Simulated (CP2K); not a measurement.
# AlCNClOF (SMILES O=C=[N][Al]([F])[Cl]) at AM1

Aim: the vertical ionisation energy of AlCNClOF at AM1, from 2 runs. 

The results are computed with CP2K 2026.2.

13 further runs of the same task are left out: 10 that didn't finish, 3 set aside as unsound or not needed.

## Step 1: The system as given

AlCNClOF has 6 atoms, charge 0, and is taken as a singlet. As SMILES, `O=C=[N][Al]([F])[Cl]`. The coordinates come from a PBE0-D4/def2-TZVP relaxation. This is one conformer, not always the lowest.

Bond lengths: O1–C2 1.162 Å, C2–N3 1.197 Å, N3–Al4 1.741 Å, Al4–F5 1.632 Å, Al4–Cl6 2.064 Å. Angles: O1–C2–N3 179.5°, C2–N3–Al4 174.7°, N3–Al4–F5 119.2°, N3–Al4–Cl6 121.4°, F5–Al4–Cl6 119.4°.

## Step 2: A single-point energy at AM1

File molecule.xyz:

```xyz
6

O     -1.726000    -0.301300     2.353900
C     -1.034500    -0.244700     1.421600
N     -0.321400    -0.196300     0.461800
Al     0.694800     0.033100    -0.933400
F      1.379200    -1.268200    -1.642400
Cl     1.050000     1.913400    -1.707800
```

File gas.inp:

```
&GLOBAL
  PROJECT gas
  RUN_TYPE ENERGY
  PRINT_LEVEL MEDIUM
&END GLOBAL

&FORCE_EVAL
  METHOD Quickstep
  &DFT
    CHARGE 0
    MULTIPLICITY 1
    &QS
      METHOD AM1
      EPS_DEFAULT 1.0E-10
      &SE
        &COULOMB
          CUTOFF [angstrom] 50
          RC_RANGE [angstrom] 0
        &END COULOMB
        &EXCHANGE
          CUTOFF [angstrom] 50
          RC_RANGE [angstrom] 0
        &END EXCHANGE
      &END SE
    &END QS
    &POISSON
      PERIODIC NONE
      POISSON_SOLVER ANALYTIC
    &END POISSON
    &SCF
      SCF_GUESS ATOMIC
      EPS_SCF 1.0E-07
      MAX_SCF 150
      ADDED_MOS 2
      &DIAGONALIZATION
        ALGORITHM STANDARD
      &END DIAGONALIZATION
      &MIXING
        METHOD DIRECT_P_MIXING
        ALPHA 0.4
      &END MIXING
    &END SCF
    &PRINT
      &MOMENTS
        PERIODIC F
        REFERENCE COM
        MAX_MOMENT 1
      &END MOMENTS
      &MO ON
        ENERGIES T
        OCCUPATION_NUMBERS T
        NDIGITS 6
        &EACH
          QS_SCF 0
        &END EACH
        ADD_LAST NUMERIC
      &END MO
      &HIRSHFELD OFF
      &END HIRSHFELD
    &END PRINT
  &END DFT
  &SUBSYS
    &CELL
      ABC [angstrom] 15.1 15.2 16.1
      PERIODIC NONE
    &END CELL
    &TOPOLOGY
      COORD_FILE_NAME molecule.xyz
      COORD_FILE_FORMAT XYZ
      &CENTER_COORDINATES
      &END CENTER_COORDINATES
    &END TOPOLOGY
  &END SUBSYS
&END FORCE_EVAL
```

On the command line:

```bash
$ OMP_NUM_THREADS=1 cp2k.psmp -i gas.inp -o gas.out
```

The log of the run:

```text
CP2K| version string:                                       CP2K version 2026.2
[...]
 GLOBAL| Method name                                                        CP2K
[...]
 GLOBAL| Run type                                                         ENERGY
[...]
                             - Atoms:                                          6
[...]
                             - Spherical basis functions:                     24
[...]
 Number of electrons:                                                         32
[...]
     1 P_Mix/Diag. 0.40E+00    0.0     0.69726718       -51.5164792367 -5.15E+01
[...]
    22 DIIS/Diag.  0.41E-07    0.0     0.00000007       -57.6277558550 -4.97E-14
  *** SCF run converged in    22 steps ***
  Core-core repulsion energy [eV]:                           2018.65619423731300
  Core Hamiltonian energy [eV]:                             -2617.33227643038163
  Two-electron integral energy [eV]:                        -1938.90980633700815
  Electronic energy [eV]:                                   -3586.78717959888581
  Total energy [eV]:                                        -1568.13098536157258
  Atomic reference energy [eV]:                              1560.64952857628055
  Heat of formation [kcal/mol]:                              -172.52650571875554
[...]
 SE_DIPOLE| Moment [Debye]         -0.40506883       0.14726487       0.51533064
 SE_DIPOLE| Derivative [a.u.]       0.00000000       0.00000000       0.00000000
 ENERGY| Total FORCE_EVAL ( QS ) energy [hartree]            -57.627755854972733
[...]
```

It took 0.22 s on 1 thread of Arm Neoverse V2, shared host.

## Step 3: The doublet cation

molecule.xyz is that of step 2.

File gas.inp:

```
&GLOBAL
   PROJECT gas
   RUN_TYPE ENERGY
   PRINT_LEVEL MEDIUM
&END GLOBAL

&FORCE_EVAL
   METHOD Quickstep
   &DFT
      CHARGE 1
      MULTIPLICITY 2
      UKS T
      &QS
         METHOD AM1
         EPS_DEFAULT 1.0E-10
         &SE
            &COULOMB
               CUTOFF [angstrom] 50
               RC_RANGE [angstrom] 0
            &END COULOMB
            &EXCHANGE
               CUTOFF [angstrom] 50
               RC_RANGE [angstrom] 0
            &END EXCHANGE
         &END SE
      &END QS
      &POISSON
         PERIODIC NONE
         POISSON_SOLVER ANALYTIC
      &END POISSON
      &SCF
         SCF_GUESS ATOMIC
         EPS_SCF 1.0E-07
         MAX_SCF 40
         &OT
            MINIMIZER CG
            PRECONDITIONER FULL_SINGLE_INVERSE
         &END OT
         &OUTER_SCF
            EPS_SCF 1.0E-07
            MAX_SCF 10
         &END OUTER_SCF
      &END SCF
      &PRINT
         &MOMENTS
            PERIODIC F
            REFERENCE COM
            MAX_MOMENT 1
         &END MOMENTS
         &MO_CUBES
            NLUMO 3
            NHOMO -1
            WRITE_CUBE F
         &END MO_CUBES
         &HIRSHFELD OFF
         &END HIRSHFELD
      &END PRINT
   &END DFT
   &SUBSYS
      &CELL
         ABC 15.1 15.2 16.1
         PERIODIC NONE
      &END CELL
      &TOPOLOGY
         COORD_FILE_NAME molecule.xyz
         COORD_FILE_FORMAT XYZ
         &CENTER_COORDINATES
         &END CENTER_COORDINATES
      &END TOPOLOGY
   &END SUBSYS
&END FORCE_EVAL
```

On the command line:

```bash
$ OMP_NUM_THREADS=1 cp2k.psmp -i gas.inp > gas.out 2>&1
```

The log of the run:

```text
CP2K| version string:                                       CP2K version 2026.2
[...]
 GLOBAL| Method name                                                        CP2K
[...]
 GLOBAL| Run type                                                         ENERGY
[...]
                             - Atoms:                                          6
[...]
                             - Spherical basis functions:                     24
[...]
 Number of electrons:                                                         16
[...]
     1 OT CG       0.80E-01    0.0     0.19172439       -51.2357721086 -5.12E+01
[...]
    17 OT CG       0.48E+00    0.0     0.00000007       -57.2377074204 -2.21E-12
  *** SCF run converged in    17 steps ***
  Core-core repulsion energy [eV]:                           2018.65619423731300
  Core Hamiltonian energy [eV]:                             -2546.79326493605640
  Two-electron integral energy [eV]:                        -2058.76031397503948
  Electronic energy [eV]:                                   -3576.17342192357592
  Total energy [eV]:                                        -1557.51722768626337
  Atomic reference energy [eV]:                              1560.64952857628055
  Heat of formation [kcal/mol]:                                72.23258022111594
[...]
 SE_DIPOLE| Moment [Debye]          3.77500735       1.70861532      -5.32022471
 SE_DIPOLE| Derivative [a.u.]       0.00000000       0.00000000       0.00000000
 *** WARNING in qs_scf_post_se.F:140 :: Printing of MO cube files not ***
 *** implemented for Semi-Empirical method.                           ***
 ENERGY| Total FORCE_EVAL ( QS ) energy [hartree]            -57.237707420418310
[...]
```

It took 1.5 s on 1 thread of Arm Neoverse V2, shared host.

## Step 4: Results

At AM1:

| quantity | value |
| --- | --- |
| singlet AlCNClOF: total energy | -57.62776 Eh |
| singlet AlCNClOF: dipole moment | 0.67 D |
| singlet AlCNClOF: HOMO energy | -11.29 eV |
| singlet AlCNClOF: LUMO energy | -0.93 eV |
| singlet AlCNClOF: HOMO–LUMO gap | 10.37 eV |
| singlet AlCNClOF: heat of formation | -172.5 kcal/mol |
| doublet cation: total energy | -57.23771 Eh |
| doublet cation: heat of formation | 72.2 kcal/mol |
| vertical ionisation energy (to the doublet cation) | 10.614 eV |

What this shows: The vertical ionisation energy comes to 10.61 eV (245 kcal/mol).
